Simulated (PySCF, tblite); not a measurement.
# C₇H₈BCl: geometry, infrared bands and NMR shifts

Aim: predict the infrared bands and NMR shifts of C₇H₈BCl (`C=C1B/C(=C\CCl)C=C1`).

The runs use tblite 0.8.0 and PySCF 2.14.0, with density-fitted response routines of our own; the level of theory stands in each step. All values are computed, except where a source is named. Atoms count from 0, in the outputs and in this text.

## 1. The starting structure

17 atoms, charge 0, multiplicity 1; geometry from: force field or distance geometry start.

Bonds of the start (Å): C0–C1 1.32, C1–B2 1.57, B2–C3 1.56, C3–C4 1.34, C4–C5 1.49, C5–Cl6 1.79, C3–C7 1.45, C7–C8 1.33, C8–C1 1.46, C0–H9 1.09, C0–H10 1.09, B2–H11 1.18, C4–H12 1.08, C5–H13 1.11, C5–H14 1.11, C7–H15 1.07, C8–H16 1.08.

## 2. Geometry optimisation with GFN2-xTB

The job: settings as JSON, then the geometry in Å.

```
{"job": {"kind": "relax", "xc": "GFN2-xTB", "basis": "xTB"}, "charge": 0, "multiplicity": 1}
C     -2.913200     0.532300     0.854100
C     -1.788900     0.319800     0.194800
B     -0.343900     0.365200     0.799400
C      0.522900     0.032300    -0.454200
C      1.854600    -0.082700    -0.513600
C      2.759900     0.129400     0.650800
Cl     2.834000     1.860700     1.082600
C     -0.386500    -0.181400    -1.566900
C     -1.659400    -0.028600    -1.212000
H     -2.920000     0.781200     1.913700
H     -3.873700     0.468100     0.336400
H     -0.022600     0.598400     1.906600
H      2.301100    -0.354900    -1.457300
H      2.424900    -0.467400     1.521800
H      3.787100    -0.193100     0.389300
H     -0.086000    -0.441000    -2.564300
H     -2.497400    -0.133000    -1.891000
```

The run is started by

```bash
$ OMP_NUM_THREADS=1 python probes_run.py task.json out
```

One launch serves the whole session: the jobs run in the order shown.

What it wrote:

```text
step      E/eV     max force
  0    -673.69310    1.386
  1    -673.73341    1.019
  2    -673.75552    0.310
  3    -673.76952    0.239
  4    -673.78216    0.319
  5    -673.79160    0.209
  6    -673.79551    0.127
  7    -673.79726    0.112
  8    -673.79860    0.096
  9    -673.79991    0.106
 10    -673.80092    0.068
 11    -673.80173    0.078
 12    -673.80272    0.097
 13    -673.80408    0.094
 14    -673.80559    0.086
 15    -673.80712    0.105
 16    -673.80886    0.115
 17    -673.81099    0.129
 18    -673.81303    0.095
 19    -673.81436    0.069
 20    -673.81526    0.063
 21    -673.81618    0.076
 22    -673.81730    0.084
 23    -673.81847    0.077
 24    -673.81948    0.076
 25    -673.82034    0.074
 26    -673.82121    0.085
 27    -673.82218    0.093
 28    -673.82326    0.083
 29    -673.82445    0.104
 30    -673.82573    0.130
 31    -673.82697    0.108
 32    -673.82798    0.097
 33    -673.82879    0.082
 34    -673.82962    0.086
 35    -673.83053    0.097
 36    -673.83147    0.076
 37    -673.83233    0.065
 38    -673.83316    0.063
 39    -673.83409    0.078
 40    -673.83508    0.081
 41    -673.83597    0.078
 42    -673.83673    0.093
 43    -673.83761    0.087
 44    -673.83916    0.066
 45    -673.84020    0.086
 46    -673.84131    0.089
 47    -673.84226    0.074
 48    -673.84328    0.064
 49    -673.84400    0.057
 50    -673.84448    0.053
 51    -673.84495    0.073
 52    -673.84547    0.084
 53    -673.84620    0.074
 54    -673.84715    0.063
 55    -673.84764    0.047
 56    -673.84801    0.057
 57    -673.84838    0.051
 58    -673.84865    0.045
 59    -673.84885    0.043
 60    -673.84905    0.039
 61    -673.84927    0.032
 62    -673.84946    0.031
 63    -673.84960    0.024
 64    -673.84972    0.027
 65    -673.84984    0.024
 66    -673.84995    0.024
 67    -673.85005    0.021
 68    -673.85014    0.024
 69    -673.85024    0.028
 70    -673.85035    0.024
 71    -673.85045    0.022
 72    -673.85055    0.021
 73    -673.85065    0.024
 74    -673.85080    0.030
 75    -673.85102    0.036
 76    -673.85128    0.040
 77    -673.85161    0.047
 78    -673.85202    0.051
 79    -673.85247    0.042
 80    -673.85283    0.042
 81    -673.85302    0.025
 82    -673.85312    0.025
 83    -673.85322    0.043
 84    -673.85337    0.038
 85    -673.85376    0.035
 86    -673.85393    0.038
 87    -673.85414    0.035
 88    -673.85427    0.025
 89    -673.85441    0.029
 90    -673.85455    0.031
 91    -673.85467    0.034
 92    -673.85479    0.030
 93    -673.85494    0.029
 94    -673.85513    0.042
 95    -673.85534    0.037
 96    -673.85548    0.020
 97    -673.85552    0.016
 98    -673.85554    0.010
 99    -673.85556    0.012
100    -673.85558    0.010
```

Relaxation path: (not every step is listed)

```csv
step,energy from step 0 (eV),largest force (eV/Å)
0,0.0000,1.3862
1,-0.0403,1.0193
2,-0.0624,0.3101
3,-0.0764,0.2387
4,-0.0891,0.3188
5,-0.0985,0.2087
6,-0.1024,0.1266
7,-0.1042,0.1121
8,-0.1055,0.0964
16,-0.1158,0.1154
24,-0.1264,0.0757
32,-0.1349,0.0972
40,-0.1420,0.0811
48,-0.1502,0.0639
56,-0.1549,0.0567
64,-0.1566,0.0274
72,-0.1575,0.0215
80,-0.1597,0.0415
88,-0.1612,0.0254
95,-0.1622,0.0371
96,-0.1624,0.0202
97,-0.1624,0.0158
98,-0.1624,0.0100
99,-0.1625,0.0117
100,-0.1625,0.0099
```

Close pairs (by a distance rule), those that changed most:

```csv
bond,before (Å),after (Å),change (Å)
C5–Cl6,1.786,1.808,+0.022
C5–H13,1.108,1.087,-0.020
C0–C1,1.321,1.339,+0.019
C5–H14,1.108,1.090,-0.018
C0–H10,1.093,1.081,-0.012
C7–C8,1.330,1.342,+0.012
B2–H11,1.176,1.164,-0.012
C0–H9,1.088,1.077,-0.011
```

The final coordinates are the input of the step that follows.

## 3. Infrared spectrum with GFN2-xTB

The job: settings as JSON, then the geometry in Å.

```
{"job": {"kind": "ir", "xc": "GFN2-xTB", "basis": "xTB"}, "charge": 0, "multiplicity": 1}
C     -3.040821     0.417651     0.826865
C     -1.844032     0.257093     0.247732
B     -0.411452     0.266036     0.869433
C      0.517635     0.035343    -0.368218
C      1.856173    -0.033286    -0.484897
C      2.807394     0.143845     0.635826
Cl     3.639874     1.737149     0.445443
C     -0.371830    -0.101749    -1.520191
C     -1.665476     0.026433    -1.185846
H     -3.133928     0.585129     1.887068
H     -3.963477     0.389382     0.265218
H     -0.126851     0.401880     1.990289
H      2.314271    -0.181799    -1.457080
H      2.309173     0.168934     1.602117
H      3.601408    -0.603396     0.625070
H      0.001011    -0.275175    -2.517213
H     -2.496068    -0.028160    -1.871525
```

What it wrote:

```text
mode    cm-1     km/mol
  1      31.8      0.72
  2      89.8      1.50
  3     100.8      1.35
  4     182.3      1.53
  5     215.1      0.97
  6     334.9      0.36
  7     345.6      6.34
  8     362.2      0.06
  9     459.5      3.69
 10     495.1      0.83
 11     527.4      0.57
 12     644.0      9.84
 13     680.9      9.05
 14     689.8      7.98
 15     727.1     89.83
 16     816.4     13.32
 17     833.1      0.13
 18     859.2      8.47
 19     872.6     24.80
 20     886.8      3.65
 21     907.7     20.75
 22     913.3      4.57
 23     947.3      1.11
 24    1028.5     62.46
 25    1087.1      7.25
 26    1103.0      0.61
 27    1115.3      4.59
 28    1170.5     44.22
 29    1205.3      8.88
 30    1222.4     16.21
 31    1298.2     28.07
 32    1313.2      0.66
 33    1410.0      0.76
 34    1420.9      1.68
 35    1584.6      0.23
 36    1630.1     47.24
 37    1650.6      2.63
 38    2692.6    103.77
 39    2970.5      3.94
 40    3013.6      1.39
 41    3030.4     21.20
 42    3067.8     33.16
 43    3085.6     15.66
 44    3100.6     69.14
 45    3113.7     33.63
```

The strongest bands and the atoms that carry them (share of the mass-weighted mode):

```csv
cm⁻¹,km/mol,atoms
727,89.8,"B2 33 %, H11 29 %, C3 12 %, H9 11 %"
1028,62.5,"B2 39 %, H11 31 %"
1170,44.2,"C3 22 %, H14 20 %, H15 13 %"
1630,47.2,"C3 31 %, C4 29 %, C1 19 %, C0 14 %"
2693,103.8,H11 91 %
3068,33.2,H10 87 %
3101,69.1,"H16 48 %, H15 42 %"
3114,33.6,H9 85 %
```

## 4. Shielding tensors: PBE0/pcSseg-1

Same as in step 3 but for these lines:

```diff
@@ -1,2 +1,2 @@
-{"job": {"kind": "ir", "xc": "GFN2-xTB", "basis": "xTB"}, "charge": 0, "multiplicity": 1}
+{"job": {"kind": "nmr", "xc": "PBE0", "basis": "pcSseg-1"}, "charge": 0, "multiplicity": 1}
 C     -3.040821     0.417651     0.826865
```

Level: GIAO PBE0/pcSseg-1 NMR shielding, non-relativistic, gas phase.

What it wrote:

```text
coarse grid: 15272 points
cycle   1  E = -755.8782301332  dE =  1.269e+00  |g| = 3.971e-01  |ddm| = 3.911e+00
cycle   2  E = -755.8520367370  dE =  2.619e-02  |g| = 5.150e-01  |ddm| = 1.012e+00
cycle   3  E = -755.9184152960  dE = -6.638e-02  |g| = 1.619e-01  |ddm| = 6.709e-01
cycle   4  E = -755.9251399683  dE = -6.725e-03  |g| = 3.706e-02  |ddm| = 1.656e-01
cycle   5  E = -755.9254639455  dE = -3.240e-04  |g| = 1.208e-02  |ddm| = 3.901e-02
cycle   6  E = -755.9254997076  dE = -3.576e-05  |g| = 3.440e-03  |ddm| = 1.329e-02
cycle   7  E = -755.9255022409  dE = -2.533e-06  |g| = 1.585e-03  |ddm| = 4.474e-03
final grid: 144392 points
cycle   8  E = -755.9774226823  dE = -4.364e-05  |g| = 8.619e-03  |ddm| = 4.312e-02
cycle   9  E = -755.9774116074  dE =  1.107e-05  |g| = 1.053e-02  |ddm| = 2.005e-02
cycle  10  E = -755.9774413371  dE = -2.973e-05  |g| = 2.479e-03  |ddm| = 1.231e-02
cycle  11  E = -755.9774429582  dE = -1.621e-06  |g| = 4.745e-04  |ddm| = 2.483e-03
cycle  12  E = -755.9774430148  dE = -5.656e-08  |g| = 1.370e-04  |ddm| = 5.374e-04
cycle  13  E = -755.9774430188  dE = -3.995e-09  |g| = 5.775e-05  |ddm| = 1.660e-04
cycle  14  E = -755.9774430196  dE = -7.749e-10  |g| = 1.976e-05  |ddm| = 6.784e-05
converged SCF energy = -755.9774430196

GIAO shielding tensors (ppm)
atom      isotropic    diamagn.    paramagn.     s11        s22        s33       span
  0 C       45.698     250.735    -205.038    -53.514     34.678    155.929    209.443
  1 C       23.576     261.378    -237.802    -83.138     -2.453    156.319    239.457
  2 B       37.330     190.114    -152.784    -11.657      5.682    117.966    129.623
  3 C       27.502     257.521    -230.018    -67.873      5.836    144.544    212.417
  4 C       36.485     252.006    -215.521    -63.128     29.566    143.017    206.145
  5 C      135.450     245.893    -110.443    109.488    136.928    159.934     50.446
  6 Cl     798.584    1144.351    -345.766    605.149    707.341   1083.263    478.113
  7 C       36.010     251.903    -215.892    -64.958     43.405    129.584    194.542
  8 C       34.727     253.239    -218.512    -67.280     40.330    131.132    198.412
  9 H       25.315      29.626      -4.312     23.091     24.322     28.530      5.439
 10 H       25.215      29.043      -3.827     22.868     24.291     28.487      5.618
 11 H       24.432      31.136      -6.704     18.726     25.814     28.755     10.029
 12 H       24.919      31.976      -7.057     21.693     23.793     29.272      7.579
 13 H       26.845      28.955      -2.110     22.016     25.547     32.972     10.956
 14 H       27.261      27.299      -0.038     22.321     26.250     33.213     10.893
 15 H       24.812      32.516      -7.704     22.261     24.171     28.003      5.742
 16 H       24.729      32.662      -7.933     22.274     24.406     27.508      5.235
```

Wall time 1.7 min (1 thread of Intel Xeon at 2.50GHz, shared host); peak memory 0.89 GiB.

Shifts follow as δ = σ(reference) − σ, with reference shieldings (ppm) from runs at the same level and on the same kind of geometry: 1H TMS 31.72, 13C TMS 186.9, 11B BF3·OEt2 100.1, 35Cl HCl 950. The references are single molecules in the gas phase. Atoms listed in one row are averaged.

```csv
atoms,environment,σ (ppm),δ (ppm),δ scaled to CDCl3
C1,fully substituted alkene carbon,23.6,163.3,157.5
C3,fully substituted alkene carbon,27.5,159.4,153.7
C8,alkene CH,34.7,152.2,146.6
C7,alkene CH,36.0,150.9,145.4
C4,alkene CH,36.5,150.4,144.9
C0,terminal =CH2 carbon,45.7,141.2,135.9
C5,allylic sp3 CH2 bonded to Cl,135.5,51.5,48.3
H11,"hydrogen on a boron bonded to 2 C, in a 5-membered ring",24.43,7.29,–
H16,hydrogen on an alkene CH,24.73,6.99,6.69
H15,hydrogen on an alkene CH,24.81,6.91,6.62
H12,hydrogen on an alkene CH,24.92,6.80,6.51
H10,hydrogen on a terminal =CH2 carbon,25.22,6.50,6.24
H9,hydrogen on a terminal =CH2 carbon,25.31,6.40,6.14
"H13, H14",hydrogen on an allylic sp3 CH2 bonded to Cl,27.05,4.66,4.50
B2,"boron bonded to 2 C, H, in a 5-membered ring",37.3,62.7,–
Cl6,chlorine bonded to C,799,151,–
```

The scaled column applies a straight-line fit of computed shieldings to shifts measured in CDCl3, with any fitted terms for Cl, Br or S neighbours (root-mean-square error 0.16 ppm for H, 1.9 ppm for C).

Charges from the same density, by scheme (e):

```csv
atoms,Mulliken,IAO,Hirshfeld,ESP fit
C0,-0.03,-0.25,-0.06,-0.40
C1,-0.49,-0.12,-0.07,-0.03
B2,0.56,0.11,0.14,0.27
C3,-0.33,-0.12,-0.07,0.07
C4,-0.10,-0.10,-0.02,-0.14
C5,-0.16,-0.24,-0.03,-0.36
Cl6,-0.16,-0.12,-0.09,-0.13
C7,-0.05,-0.14,-0.05,-0.37
C8,-0.04,-0.14,-0.05,-0.06
```

Mayer bond orders: C0–C1 1.87, C1–B2 0.92, B2–C3 0.92, C3–C4 1.70, C4–C5 1.07, C5–Cl6 0.96, C3–C7 1.11, C7–C8 1.72, C8–C1 1.10.

Ring of atoms C1, B2, C3, C7, C8: NICS(0) 6.3, NICS(1) -1.8, NICS(1)zz 0.4 ppm (means of both faces).

## 5. Summary of results

| quantity | value |
| --- | --- |
| strongest single infrared mode (GFN2-xTB) | 2693 cm⁻¹, 104 km/mol |
| zero-point energy (GFN2-xTB) | 79.0 kcal/mol |
| 13C shifts against TMS (PBE0/pcSseg-1) | 163.3, 159.4, 152.2, 150.9, 150.4, 141.2, 51.5 ppm |
| 1H shifts against TMS (PBE0/pcSseg-1, means over atoms taken as alike) | 7.29, 6.99, 6.91, 6.80, 6.50, 6.40, 4.66 ppm |
| 11B shifts against BF3·OEt2 (PBE0/pcSseg-1) | 62.7 ppm |
| 35Cl shifts against HCl (PBE0/pcSseg-1) | 151 ppm |

In words: Relaxing lowered the energy by 0.162 eV in 100 steps; the close pair that moved most is C5–Cl6, from 1.786 to 1.808 Å. No mode is imaginary among the 45: a minimum at this level. The strongest single mode, at 2693 cm⁻¹, moves mainly H11. GFN2-xTB is a fitted tight-binding method: band positions and strengths are rough. Its intensities can rank the bands wrongly. At PBE0/pcSseg-1: Shielding is most anisotropic at Cl6 (span 478 ppm, paramagnetic term -346 ppm).
